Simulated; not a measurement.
# Lu4TlN: what a guessed cell relaxes into, part 3 of 3

Where does this trial cell of Lu4TlN go when cell and atoms are let free?

DFT PBE, scalar-relativistic, plane waves, PAW.

### Step 4. Final relaxation

The end of the coarse run is made exact in the group found at a tolerance of 0.06 Å and reduced to its primitive cell.

input.yaml

```yaml
crystal:
  lattice:
    - [0.0, 4.2976395382, 4.2976395382]
    - [4.2976395382, 0.0, 4.2976395382]
    - [4.2976395382, 4.2976395382, 0.0]
  atoms:
    - { symbol: Lu, position: [0.6247345115, 0.6247345115, 0.6247345115] }
    - { symbol: Lu, position: [0.1257964654, 0.6247345115, 0.6247345115] }
    - { symbol: Lu, position: [0.6247345115, 0.6247345115, 0.1257964654] }
    - { symbol: Lu, position: [0.6247345115, 0.1257964654, 0.6247345115] }
    - { symbol: Tl, position: [0.25, 0.25, 0.25] }
    - { symbol: "N", position: [0.0, 0.0, 0.0] }
basis:
  ecutwfc: 420
kpoints:
  mp_grid: { grid: [8, 8, 8] }
hamiltonian:
  xc: pbe
scf:
  occupations: { method: gaussian, width: 0.1 }
output:
  forces: true
  stress: true
  eigenvalues: true
relax:
  adjacent_minimum: "off"
  f_tol: 0.01
  max_steps: 80
  cell: { stress_tol: 0.05 }
```

Launch:

```console
$ dft run input.yaml --threads 1 --pin off --max-ram 2048MiB --backend cpu --events-out ev --progress --plain --runs-dir out
```

Output:

```text
Warning: RAYON_NUM_THREADS=1 ignored (pool sized by the plan → 1); use --threads N
Engine: dft, aarch64-unknown-linux-gnu
Pseudopotentials: kind: paw
Pseudopotential: Lu, paw, valence charge 25, recommended cutoff 420 eV (normal), Lu.paw
Pseudopotential: Tl, paw, valence charge 13, recommended cutoff 420 eV (normal), Tl.paw
Pseudopotential: N, paw, valence charge 5, recommended cutoff 420 eV (normal), N.paw
Functional definition: PBE
  parameter kappa = 0.804
  parameter beta = 0.06672455060314922
  exchange = pbe_x(kappa = kappa, mu = beta*pi^2/3)
  correlation = pbe_c(beta = beta)
Crystal: 6 atoms, lattice volume = 158.752 Å³
Basis set: ecut = 420 eV, 3119 PW (Γ), exchange–correlation on 90×90×90 points (8 copies of the dense FFT grid, shifted against one another)
Bands: 71, of which v1, the nominal top of the filled ones, is band 59 counted from 1 (58 counted from 0)
Symmetry: 24 space group operations
Space group: F-43m (ITA 216), of the structure as read, at distance tolerance 5.4e-5 Å
k-points: 29 of 512 (time reversal used)
Non-local potential: Lu, projectors of the file, l = 0: 3, l = 1: 2, l = 2: 2, l = 3: 3
Non-local potential: Tl, projectors of the file, l = 0: 2, l = 1: 2, l = 2: 2, l = 3: 1
Non-local potential: N, projectors of the file, l = 0: 2, l = 1: 2, l = 2: 1
PAW form: soft (Blöchl's): semilocal exchange-correlation on the pseudo side does not see the compensation charge
PAW one-centre angular grid: Lu, 590 points (default); XC on 64 Gauss nodes
PAW one-centre angular grid: Tl, 590 points (default); XC on 64 Gauss nodes
PAW one-centre angular grid: N, 110 points (default); XC on 64 Gauss nodes
Initial density: superposition of atomic densities (neutral atoms: chi_scale 0, normalization atom), corrected by the library's trained network
Initial wavefunctions: pseudopotential atomic-orbital guess
Functional: x = pbe(κ = 0.804, μ = 0.2195149727645171), c = pbe(β = 0.06672455060314922)
SCF iter   1: F=—  HF=-70751.322762 eV  |F-HF|=—  |Δ(HF+E_count)|=         —  Δρ=3.53e-3  dr2=4.36e-2  ethr=1.77e-3  ⟨swp⟩=7.0  Hψ=9026  notcnv=0
preconditioner: auto → Kerker (q_TF=auto, 2.597 Å⁻¹)  [metal: Δε(μ)=0.055 eV  Ē_g=12.005 eV  σ=0.100 eV  W_gap=0.28  n_scr=58 (ndim 8)  ℏωp=30.9 eV  f_vac=0.000  D(μ)=5.64/eV (n_scr^D=58)]
SCF iter   2: F=—  HF=-70751.311577 eV  |F-HF|=—  |Δ(HF+E_count)|=   1.12e-2  Δρ=2.04e-3  dr2=1.68e-2  ethr=3.69e-5  ⟨swp⟩=2.7  Hψ=4194  notcnv=0  defer=10
SCF iter   3: F=—  HF=-70751.311434 eV  |F-HF|=—  |Δ(HF+E_count)|=   1.43e-4  Δρ=9.50e-4  dr2=9.92e-4  ethr=1.42e-5  ⟨swp⟩=2.0  Hψ=3149  notcnv=0  defer=10
SCF iter   4: F=—  HF=-70751.310450 eV  |F-HF|=—  |Δ(HF+E_count)|=   9.84e-4  Δρ=5.17e-4  dr2=3.92e-4  ethr=8.41e-7  ⟨swp⟩=3.0  Hψ=5029  notcnv=0  defer=10
SCF iter   5: F=—  HF=-70751.310354 eV  |F-HF|=—  |Δ(HF+E_count)|=   9.60e-5  Δρ=2.55e-4  dr2=1.05e-4  ethr=3.32e-7  ⟨swp⟩=2.7  Hψ=4043  notcnv=0  defer=10
SCF iter   6: F=—  HF=-70751.310367 eV  |F-HF|=—  |Δ(HF+E_count)|=   1.36e-5  Δρ=6.30e-5  dr2=8.29e-6  ethr=8.93e-8  ⟨swp⟩=2.0  Hψ=3372  notcnv=0  defer=10
SCF iter   7: F=—  HF=-70751.310540 eV  |F-HF|=—  |Δ(HF+E_count)|=   1.73e-4  Δρ=2.16e-5  dr2=1.03e-6  ethr=7.03e-9  ⟨swp⟩=2.2  Hψ=3801  notcnv=0  defer=10
SCF iter   8: F=—  HF=-70751.310540 eV  |F-HF|=—  |Δ(HF+E_count)|=   1.20e-7  Δρ=1.01e-5  dr2=1.81e-7  ethr=8.74e-10  ⟨swp⟩=2.0  Hψ=3414  notcnv=0  defer=10
SCF iter   9: F=-70751.310540 eV  HF=-70751.310540 eV  |F-HF|=6.59e-9  |Δ(HF+E_count)|=   1.14e-8  Δρ=2.51e-6  dr2=1.24e-8  ethr=8.47e-11  ⟨swp⟩=13.3  Hψ=13413  notcnv=0
SCF 1 converged in 9 iterations: F = -70751.310540 eV  dr2 = 1.24e-8
relax step   1: F+E_penalty+E_count = -70751.31054022 eV  Δ(F+E_penalty+E_count) = +0.000e0 eV  max|allowed force component| = 1.985e-2 eV/Å  Δτ_max = 0.0000 Å  P = +0.038 GPa  Ω = 158.752 Å³  (9 SCF iters, dr2 threshold 1.00e-7 eV, accepted)
Crystal: 6 atoms, lattice volume = 158.952 Å³
Initial density: handed on by an earlier stage of this run
Initial wavefunctions: those handed on with the density
iter 1 solved again at ethr=2.39e-6 eV; its pass at ethr=3.10e-3 eV (dr2=2.82e-3 eV) is discarded
SCF iter   1: F=—  HF=-70751.310368 eV  |F-HF|=—  |Δ(HF+E_count)|=         —  Δρ=7.11e-4  dr2=2.68e-3  ethr=2.39e-6  ⟨swp⟩=2.1  Hψ=8970  notcnv=0
preconditioner: auto → Kerker (q_TF=auto, 2.596 Å⁻¹)  [metal: Δε(μ)=0.011 eV  Ē_g=11.988 eV  σ=0.100 eV  W_gap=0.06  n_scr=58 (ndim 8)  ℏωp=30.9 eV  f_vac=0.000  D(μ)=5.57/eV (n_scr^D=50)]
SCF iter   2: F=—  HF=-70751.310019 eV  |F-HF|=—  |Δ(HF+E_count)|=   3.49e-4  Δρ=4.12e-4  dr2=1.00e-3  ethr=2.27e-6  ⟨swp⟩=1.0  Hψ=2059  notcnv=0
SCF iter   3: F=—  HF=-70751.309877 eV  |F-HF|=—  |Δ(HF+E_count)|=   1.42e-4  Δρ=1.45e-4  dr2=5.22e-5  ethr=8.50e-7  ⟨swp⟩=2.0  Hψ=3474  notcnv=0
SCF iter   4: F=—  HF=-70751.309891 eV  |F-HF|=—  |Δ(HF+E_count)|=   1.44e-5  Δρ=4.67e-5  dr2=3.27e-6  ethr=4.42e-8  ⟨swp⟩=2.8  Hψ=3857  notcnv=0
SCF iter   5: F=—  HF=-70751.310051 eV  |F-HF|=—  |Δ(HF+E_count)|=   1.60e-4  Δρ=3.39e-5  dr2=3.49e-6  ethr=2.77e-9  ⟨swp⟩=3.0  Hψ=4929  notcnv=0
SCF iter   6: F=—  HF=-70751.310050 eV  |F-HF|=—  |Δ(HF+E_count)|=   9.25e-7  Δρ=1.35e-5  dr2=4.54e-7  ethr=2.77e-9  ⟨swp⟩=2.0  Hψ=3469  notcnv=0
SCF iter   7: F=—  HF=-70751.310050 eV  |F-HF|=—  |Δ(HF+E_count)|=   4.58e-8  Δρ=3.25e-6  dr2=2.52e-8  ethr=2.09e-11  ⟨swp⟩=7.7  Hψ=15054  notcnv=0
SCF iter   8: F=-70751.310050 eV  HF=-70751.310050 eV  |F-HF|=4.37e-10  |Δ(HF+E_count)|=   3.86e-9  Δρ=1.01e-6  dr2=1.80e-9  ethr=2.09e-11  ⟨swp⟩=6.1  Hψ=9649  notcnv=0
SCF 2 converged in 8 iterations: F = -70751.310050 eV  dr2 = 1.80e-9
relax step   2: F+E_penalty+E_count = -70751.31004996 eV  Δ(F+E_penalty+E_count) = +4.903e-4 eV  max|allowed force component| = 4.622e-2 eV/Å  Δτ_max = 0.0043 Å  P = -0.003 GPa  Ω = 158.952 Å³  energy of the carried Pulay correction = -1.142e-4 eV  (8 SCF iters, dr2 threshold 2.46e-8 eV, rejected (line search))
Crystal: 6 atoms, lattice volume = 158.880 Å³
iter 1 solved again at ethr=1.03e-6 eV; its pass at ethr=3.10e-3 eV (dr2=1.21e-3 eV) is discarded
SCF iter   1: F=—  HF=-70751.310638 eV  |F-HF|=—  |Δ(HF+E_count)|=         —  Δρ=4.49e-4  dr2=1.15e-3  ethr=1.03e-6  ⟨swp⟩=2.3  Hψ=8535  notcnv=0
preconditioner: auto → Kerker (q_TF=auto, 2.596 Å⁻¹)  [metal: Δε(μ)=0.014 eV  Ē_g=11.988 eV  σ=0.100 eV  W_gap=0.08  n_scr=58 (ndim 8)  ℏωp=30.9 eV  f_vac=0.000  D(μ)=5.62/eV (n_scr^D=50)]
SCF iter   2: F=—  HF=-70751.310475 eV  |F-HF|=—  |Δ(HF+E_count)|=   1.63e-4  Δρ=2.69e-4  dr2=4.24e-4  ethr=9.74e-7  ⟨swp⟩=1.7  Hψ=3032  notcnv=0
SCF iter   3: F=—  HF=-70751.310485 eV  |F-HF|=—  |Δ(HF+E_count)|=   1.05e-5  Δρ=2.18e-4  dr2=5.22e-5  ethr=3.60e-7  ⟨swp⟩=2.0  Hψ=3726  notcnv=0
SCF iter   4: F=—  HF=-70751.310406 eV  |F-HF|=—  |Δ(HF+E_count)|=   7.92e-5  Δρ=6.25e-5  dr2=5.79e-6  ethr=4.42e-8  ⟨swp⟩=3.0  Hψ=4631  notcnv=0
SCF iter   5: F=—  HF=-70751.310577 eV  |F-HF|=—  |Δ(HF+E_count)|=   1.70e-4  Δρ=3.06e-5  dr2=3.66e-6  ethr=4.90e-9  ⟨swp⟩=3.2  Hψ=4908  notcnv=0
SCF iter   6: F=—  HF=-70751.310576 eV  |F-HF|=—  |Δ(HF+E_count)|=   9.91e-7  Δρ=1.38e-5  dr2=7.29e-7  ethr=3.10e-9  ⟨swp⟩=2.0  Hψ=3135  notcnv=0
SCF iter   7: F=—  HF=-70751.310575 eV  |F-HF|=—  |Δ(HF+E_count)|=   1.52e-7  Δρ=3.91e-6  dr2=2.02e-8  ethr=6.18e-10  ⟨swp⟩=2.1  Hψ=3837  notcnv=0
SCF iter   8: F=—  HF=-70751.310575 eV  |F-HF|=—  |Δ(HF+E_count)|=   4.09e-9  Δρ=1.60e-6  dr2=3.65e-9  ethr=1.71e-11  ⟨swp⟩=2.4  Hψ=3868  notcnv=0
SCF iter   9: F=—  HF=-70751.310575 eV  |F-HF|=—  |Δ(HF+E_count)|=   1.11e-9  Δρ=5.03e-7  dr2=6.54e-10  ethr=3.09e-12  ⟨swp⟩=2.1  Hψ=3790  notcnv=0
SCF iter  10: F=-70751.310575 eV  HF=-70751.310575 eV  |F-HF|=1.46e-11  |Δ(HF+E_count)|=  1.16e-10  Δρ=1.74e-7  dr2=3.82e-11  ethr=1.00e-12  ⟨swp⟩=6.2  Hψ=14015  notcnv=0
SCF 3 converged in 10 iterations: F = -70751.310575 eV  dr2 = 3.82e-11
relax step   3: F+E_penalty+E_count = -70751.31057545 eV  Δ(F+E_penalty+E_count) = -3.523e-5 eV  max|allowed force component| = 4.787e-4 eV/Å  Δτ_max = 0.0013 Å  P = +0.010 GPa  Ω = 158.880 Å³  energy of the carried Pulay correction = -7.323e-5 eV  (10 SCF iters, accepted)
Initial wavefunctions: pseudopotential atomic-orbital guess (no wavefunctions were taken with the density)
iter 1 solved again at ethr=2.92e-7 eV; its pass at ethr=3.10e-3 eV (dr2=3.45e-4 eV) is discarded
SCF iter   1: F=—  HF=-70751.310486 eV  |F-HF|=—  |Δ(HF+E_count)|=         —  Δρ=2.42e-6  dr2=2.96e-9  ethr=2.92e-7  ⟨swp⟩=5.3  Hψ=17307  notcnv=0
eigensolver tolerance schedule: the retry pair's looser diagonalisation over-reported the residual by 116577.66 of it (diagonalisation noise at an unbounded share of the residual, at the tolerance the schedule requests for it); recorded, not acted on — ethr = c·dr2/N_el stays at c = 1.0e-1
preconditioner: auto → Kerker (q_TF=auto, 2.596 Å⁻¹)  [metal: Δε(μ)=0.009 eV  Ē_g=11.988 eV  σ=0.100 eV  W_gap=0.05  n_scr=58 (ndim 8)  ℏωp=30.9 eV  f_vac=0.000  D(μ)=5.61/eV (n_scr^D=50)]
SCF iter   2: F=—  HF=-70751.310665 eV  |F-HF|=—  |Δ(HF+E_count)|=   1.78e-4  Δρ=1.82e-6  dr2=1.71e-9  ethr=2.51e-12  ⟨swp⟩=6.0  Hψ=10015  notcnv=0
SCF iter   3: F=—  HF=-70751.310665 eV  |F-HF|=—  |Δ(HF+E_count)|=  3.78e-10  Δρ=1.20e-6  dr2=5.97e-10  ethr=1.45e-12  ⟨swp⟩=2.1  Hψ=3005  notcnv=0
SCF iter   4: F=—  HF=-70751.310665 eV  |F-HF|=—  |Δ(HF+E_count)|=  6.55e-10  Δρ=2.55e-7  dr2=5.64e-11  ethr=1.00e-12  ⟨swp⟩=2.0  Hψ=3328  notcnv=0
iter 5 did not close the SCF: its close was put off for the readings that it lacked (scf_convergence_deferred on its scf_iter line)
SCF iter   5: F=-70751.310665 eV  HF=-70751.310665 eV  |F-HF|=0.00e0  |Δ(HF+E_count)|=  1.46e-11  Δρ=7.66e-8  dr2=6.98e-12  ethr=1.00e-12  ⟨swp⟩=2.8  Hψ=3461  notcnv=0
SCF iter   6: F=-70751.310665 eV  HF=-70751.310665 eV  |F-HF|=1.46e-11  |Δ(HF+E_count)|=    0.00e0  Δρ=3.53e-8  dr2=1.43e-12  ethr=1.00e-12  ⟨swp⟩=7.4  Hψ=11198  notcnv=0
SCF 4 converged in 6 iterations: F = -70751.310665 eV  dr2 = 1.43e-12
relax step   4: F+E_penalty+E_count = -70751.31066487 eV  Δ(F+E_penalty+E_count) = -8.942e-5 eV  max|allowed force component| = 4.766e-4 eV/Å  Δτ_max = 0.0000 Å  P = +0.011 GPa  Ω = 158.880 Å³  stress off target by 1.07e-2 GPa  SCF on the basis re-selected at this cell (its energy is not comparable with the rows above)  (6 SCF iters)
basis re-selected at this cell: Δ(F+E_penalty+E_count) = -8.942e-5 eV, ΔP = +0.001 GPa vs the last step (what re-selecting the basis moved, of the pressure what is left beyond the Pulay correction that the steps carried, after the strain that the cell walked since its last selection, with what the two solves' SCF thresholds leave and, on support functions, any second-order correction that the steps lacked; it is no measure of the basis error at this ecutwfc). This SCF's stress stands 1.07e-2 GPa from its target on what of the cell is left free (relax.cell.stress_tol is 5.00e-2 GPa) and its largest allowed force component is 4.77e-4 eV/Å (relax.f_tol is 1.00e-2 eV/Å): within both
SCF converged after 6 iterations
Free energy (F): -70751.310665 eV
Harris-Foulkes:  -70751.310665 eV  (|F-HF|=1.46e-11)
Internal energy: -70751.282636 eV  (E = F + TS)
E sigma→0 (E₀):  -70751.296650 eV
Entropy (-TS):   -0.028029 eV (-4.672 meV/atom)
Fermi energy:    11.866545 eV
--- Per-component energies (eV) ---
  E_band       = -163.018932
  E_kinetic    = 2130.438838
  E_local      = -31174.814729  (includes V_loc(G=0)·N_el)
  E_nonlocal   = 2674.097332
  E_hartree    = 13172.046538
  E_xc         = -1158.711134
  E_vxc        = -1245.599622  (∫ρ·V_xc dr)
  E_paw        = -39792.327807  (= ΣΔE_a)
  E_vpaw       = 1108.765678  (= ΣTr[D̂ρ^β])
  E_aug_tail   = 0.000263  (compensation charges beyond the density's cutoff)
  E_ewald      = -16602.011936
  E_smearing   = -0.028029  (= −TS)
  E_closure    = -0.000000  (closes the sum)
  Σ components = -70751.310665   (vs F -70751.310665, Δ=0.00e0)
--- Forces (eV/Å), atoms counted from 1 ---
  atom   1  Lu     0.00047659     0.00047659     0.00047659
  atom   2  Lu     0.00047659    -0.00047659    -0.00047659
  atom   3  Lu    -0.00047659    -0.00047659     0.00047659
  atom   4  Lu    -0.00047659     0.00047659    -0.00047659
  atom   5  Tl    -0.00000000    -0.00000000    -0.00000000
  atom   6  N     -0.00000000    -0.00000000    -0.00000000
  max |Σ_I F_I| component: 1.43e-16 eV/Å
--- Stress (GPa, compression-positive) ---
        0.010669      -0.000000      -0.000000
       -0.000000       0.010669       0.000000
       -0.000000       0.000000       0.010669
  P = ⅓ Tr σ = 0.0107 GPa (0.107 kbar)
--- Band table (eV; the first three rows and the last of 29) ---
  k-point 0: bands = ["-44.6054", "-44.5027", "-44.5027", "-44.5027", "-16.0985", "-15.6002", "-15.6002", "-15.6002", "-15.4485", "-15.4485", "-14.9951", "-14.9951", "-14.9951", "-14.7442", "-14.7442", "-14.7442", "0.0716", "0.9123", "0.9123", "0.9429", "0.9429", "0.9429", "5.0817", "6.5557", "6.5897", "6.5897", "6.5897", "6.6017", "6.6017", "6.6252", "6.6252", "6.6252", "6.6459", "6.6459", "6.6459", "6.6550", "6.6857", "6.6857", "6.6857", "6.6985", "6.7158", "6.7158", "6.7321", "6.7321", "6.7321", "6.7347", "6.7347", "6.7347", "6.7716", "6.7716", "6.7716", "7.9615", "9.9030", "9.9030", "9.9030", "10.4554", "10.4554", "10.4554", "11.6844", "11.6844", "11.6844", "12.3930", "12.3930", "12.7480", "15.0945", "15.0945", "15.0945", "15.1262", "16.4549", "16.4549", "16.5378"]
  k-point 1: bands = ["-44.6026", "-44.5056", "-44.5027", "-44.5027", "-16.0686", "-15.5915", "-15.5866", "-15.5866", "-15.4414", "-15.4414", "-15.0118", "-15.0118", "-14.9950", "-14.7910", "-14.7503", "-14.7503", "0.0767", "0.9112", "0.9112", "0.9434", "0.9434", "0.9437", "5.1415", "6.5587", "6.5903", "6.5931", "6.5931", "6.6033", "6.6033", "6.6210", "6.6269", "6.6269", "6.6459", "6.6459", "6.6478", "6.6563", "6.6827", "6.6856", "6.6856", "6.6973", "6.7133", "6.7133", "6.7247", "6.7282", "6.7282", "6.7314", "6.7346", "6.7346", "6.7638", "6.7638", "6.7716", "7.9943", "9.9580", "9.9580", "10.0155", "10.3276", "10.5029", "10.5029", "11.5123", "11.7162", "11.7162", "12.4722", "12.4722", "13.2272", "14.6227", "14.8610", "14.8610", "15.0820", "16.0001", "16.0001", "16.4957"]
  k-point 2: bands = ["-44.5948", "-44.5135", "-44.5027", "-44.5027", "-15.9926", "-15.5578", "-15.5567", "-15.5567", "-15.4126", "-15.4126", "-15.0632", "-15.0632", "-14.9950", "-14.9206", "-14.7632", "-14.7632", "0.0880", "0.9088", "0.9088", "0.9443", "0.9443", "0.9466", "5.3040", "6.5665", "6.5923", "6.6020", "6.6020", "6.6074", "6.6074", "6.6136", "6.6335", "6.6335", "6.6460", "6.6460", "6.6532", "6.6573", "6.6751", "6.6845", "6.6845", "6.6936", "6.7022", "6.7023", "6.7023", "6.7216", "6.7216", "6.7296", "6.7342", "6.7342", "6.7452", "6.7452", "6.7716", "7.9861", "9.9636", "10.0977", "10.0977", "10.5559", "10.6151", "10.6151", "11.4795", "11.7896", "11.7896", "12.7350", "12.7350", "13.7516", "13.9245", "14.3744", "14.3744", "14.6570", "15.4309", "15.4309", "16.4151"]
  k-point 28: bands = ["-44.5560", "-44.5527", "-44.5027", "-44.5027", "-15.6306", "-15.6174", "-15.4605", "-15.4540", "-15.2831", "-15.2719", "-15.2686", "-15.2619", "-15.0871", "-15.0866", "-14.8543", "-14.8537", "0.1084", "0.8993", "0.9068", "0.9417", "0.9449", "0.9614", "5.7729", "6.6083", "6.6083", "6.6091", "6.6148", "6.6223", "6.6238", "6.6372", "6.6373", "6.6468", "6.6483", "6.6538", "6.6550", "6.6569", "6.6580", "6.6674", "6.6686", "6.6758", "6.6769", "6.6867", "6.6882", "6.6938", "6.6953", "6.7077", "6.7080", "6.7333", "6.7334", "6.7335", "6.7344", "8.5518", "8.6220", "10.5411", "10.5719", "10.7534", "10.9436", "11.9574", "12.0121", "12.0219", "12.1208", "12.8318", "13.0966", "13.1488", "13.2525", "13.7989", "14.2684", "14.3106", "14.3526", "14.9361", "14.9895"]
--- Relaxed structure (3 steps of the walk, 2 accepted, 1 SCFs on fresh bases) ---
  F+E_penalty+E_count = -70751.31066487 eV   max|allowed force component| = 4.766e-4 eV/Å   (the final SCF, on the basis selected at the relaxed cell)
  cell:  # Å, volume = 158.8804 Å³
    - [2.0381488131582358e-34, 4.29879541342034, 4.29879541342034]
    - [4.29879541342034, 1.1209818472370297e-33, 4.29879541342034]
    - [4.29879541342034, 4.29879541342034, 1.1209818472370297e-33]
  atoms:
    - { symbol: Lu, position: [0.6246449091583458, 0.6246449091583458, 0.6246449091583458] }
    - { symbol: Lu, position: [0.12606527252496247, 0.6246449091583458, 0.6246449091583459] }
    - { symbol: Lu, position: [0.6246449091583458, 0.6246449091583458, 0.12606527252496247] }
    - { symbol: Lu, position: [0.6246449091583458, 0.12606527252496247, 0.6246449091583459] }
    - { symbol: Tl, position: [0.25, 0.25, 0.25] }
    - { symbol: N, position: [3.237730024493702e-17, 3.2385709529171996e-17, 3.2377300244937017e-17] }
```

Run time: 3.2 min. Hardware: 1 thread of Arm Neoverse V1, shared host; peak memory 0.57 GiB.

Step by step:

```
step  energy from step 1 (eV/cell)  largest force component (eV/Å)  pressure (GPa)  volume (Å³)
   1                        0.0000                          0.0198            0.04       158.75
   2                        0.0005                          0.0462            0.00       158.95
   3                        0.0000                          0.0005            0.01       158.88
   4                       -0.0001                          0.0005            0.01       158.88
```

Step 1 is the start. Step 4 repeats the geometry before it on a plane-wave basis chosen anew for that cell, so its energy need not be comparable with the rows above. Step 2 was tried and not accepted.

Lengths and angles in the start's conventional setting:

|  | before | after | change |
| --- | --- | --- | --- |
| a (Å) | 8.595 | 8.598 | 0.0 % |
| b (Å) | 8.595 | 8.598 | 0.0 % |
| c (Å) | 8.595 | 8.598 | 0.0 % |
| volume (Å³/atom) | 26.46 | 26.48 | +0.1 % |
| shortest distance (Å) | 3.032 | 3.031 | 0.0 % |
| space group (0.01 Å) | F-43m | F-43m | same |

The run keeps the 24 symmetry operations of the start, so it could not have lowered the symmetry.

### Step 5. Outcome

This closing draws on all 3 parts. Changes of volume or cell count from the first structure of part 1.

```
                                                              quantity                                                                      value
                                symmetry at the end (tolerance 0.05 Å)                                                space group F-43m (No. 216)
                                                     conventional cell  a = 8.598 Å, b = 8.598 Å, c = 8.598 Å, α = 90.00°, β = 90.00°, γ = 90.00°
                                                                volume                                                              26.48 Å³/atom
energy over the elements (uncorrected; H, N, O, F and Cl as molecules)                                                              +1.10 eV/atom
                                                       gap on the mesh                                                               none (metal)
```

What this shows: The space group F-43m (No. 216) is kept, and the volume per atom grows by 25.4 % from the first guess. The formation energy is positive, so the separate elements lie lower. No finished test with a distortion of lower symmetry is shown, so the end may be a saddle point. The runs treat Lu, Tl without spin-orbit coupling.
